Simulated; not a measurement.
# Na3Ga: the cost of one run

Computed with an electronic-structure code (DFT PBEsol, scalar-relativistic, plane waves, PAW, unless a step's input says otherwise).

**1. Starting point**

Symmetry: Pm-3m, No. 221, cubic system. Conventional cell: a = 4.832 Å, b = 4.832 Å, c = 4.832 Å, α = 90.00°, β = 90.00°, γ = 90.00°. Na (site symmetry 4/mmm) has 8 Na at 3.42 Å and 4 Ga at 3.42 Å as nearest neighbours. Ga (site symmetry m-3m) has 12 Na at 3.42 Å as nearest neighbours.

Coordinates:

```cif
data_structure
_symmetry_space_group_name_H-M 'Pm-3m'
_symmetry_Int_Tables_number 221
_cell_length_a 4.8319
_cell_length_b 4.8319
_cell_length_c 4.8319
_cell_angle_alpha 90.000
_cell_angle_beta 90.000
_cell_angle_gamma 90.000
_cell_volume 112.81
loop_
_atom_site_label
_atom_site_type_symbol
_atom_site_symmetry_multiplicity
_atom_site_Wyckoff_symbol
_atom_site_fract_x
_atom_site_fract_y
_atom_site_fract_z
_atom_site_occupancy
Na1 Na 3 c 0.50000 0.00000 0.50000 1
Ga1 Ga 1 a 0.00000 0.00000 0.00000 1
```

The structure comes from the Materials Project (structure only).

**2. Another functional, on a distorted cell: r2SCAN**

Against the listed cell: strain xx, yy, zz, yz, xz, xy = +3.4, +3.4, +3.4, +0.0, +0.0, +0.0 %.

input.yaml

```yaml
crystal:
  lattice:
    - [4.9948678482, 0.0, 0.0]
    - [0.0, 4.9948678482, 0.0]
    - [0.0, 0.0, 4.9948678482]
  atoms:
    - { symbol: Na, position: [0.5, 0.0, 0.5] }
    - { symbol: Na, position: [0.0, 0.5, 0.5] }
    - { symbol: Na, position: [0.5, 0.5, 0.0] }
    - { symbol: Ga, position: [0.0, 0.0, 0.0] }
basis:
  ecutwfc: 500
kpoints:
  mp_grid: { grid: [10, 10, 10] }
hamiltonian:
  xc: r2scan
scf:
  occupations: { method: gaussian, width: 0.1 }
output:
  forces: true
  stress: true
  eigenvalues: true
```

On the command line:

```bash
dft run input.yaml --threads 1 --pin off --max-ram 1331MiB --backend cpu --events-out ev --progress --plain --runs-dir out
```

**Question.** How long does this run take on 1 thread of an x86-64 CPU, shared host, and how much memory does it need?

About 38 s, with a peak of 0.75 GiB.
